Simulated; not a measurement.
# Al2InN3: the cost of one run

Method: DFT PBE, scalar-relativistic, plane waves, PAW.

## Step 1: The system as given

It takes space group I4/mmm (No. 139, tetragonal). The conventional cell has a = 3.456 Å, b = 3.456 Å, c = 14.665 Å, α = 90.00°, β = 90.00°, γ = 90.00°. Al (site symmetry 4mm) has 6 N at 2.44 Å as nearest neighbours. Around In (site symmetry 4/mmm) lie 6 N at 2.44 Å. N (site symmetry 4/mmm) is surrounded by 4 In at 2.44 Å and 2 Al at 2.44 Å. N (site symmetry 4mm) is surrounded by 5 Al at 2.44 Å and 1 In at 2.44 Å.

Structure file:

```
Al In N
1.0
    -1.72825    1.72825    7.33233
     1.72825   -1.72825    7.33233
     1.72825    1.72825   -7.33233
Al In N
2 1 3
Cartesian
  0.0000 0.0000 12.2205
  0.0000 0.0000 2.4441
  0.0000 0.0000 7.3323
  0.0000 0.0000 0.0000
  0.0000 0.0000 4.8882
  0.0000 0.0000 9.7764
```

The start is an ordering of an alloy on its end members' structure types: elements ordered on the sites of the InN type, Al/In on In (I4/mmm, No. 139).

## Step 2: A first look at the guess

The input, input.yaml:

```yaml
crystal:
  lattice:
    - [-1.72824633, 1.72824633, 7.33232819]
    - [1.72824633, -1.72824633, 7.33232819]
    - [1.72824633, 1.72824633, -7.33232819]
  atoms:
    - { symbol: Al, position: [0.83333333, 0.83333333, 0.0] }
    - { symbol: Al, position: [0.16666667, 0.16666667, 0.0] }
    - { symbol: In, position: [0.5, 0.5, 0.0] }
    - { symbol: "N", position: [0.0, 0.0, 0.0] }
    - { symbol: "N", position: [0.33333333, 0.33333333, 0.0] }
    - { symbol: "N", position: [0.66666667, 0.66666667, 0.0] }
basis:
  ecutwfc: 420
kpoints:
  mp_grid: { grid: [8, 8, 8] }
hamiltonian:
  xc: pbe
scf:
  occupations: { method: gaussian, width: 0.1 }
  lower_state_search: "off"
output:
  forces: true
  stress: true
  eigenvalues: true
```

Run with:

```sh
$ dft run input.yaml --threads 1 --pin off --max-ram 2560MiB --backend cpu --events-out ev --progress --plain --runs-dir out
```

Q: Estimate wall time and peak memory on 1 thread of Arm Neoverse V2, shared host.

About 4.9 s, with a peak of 0.38 GiB.
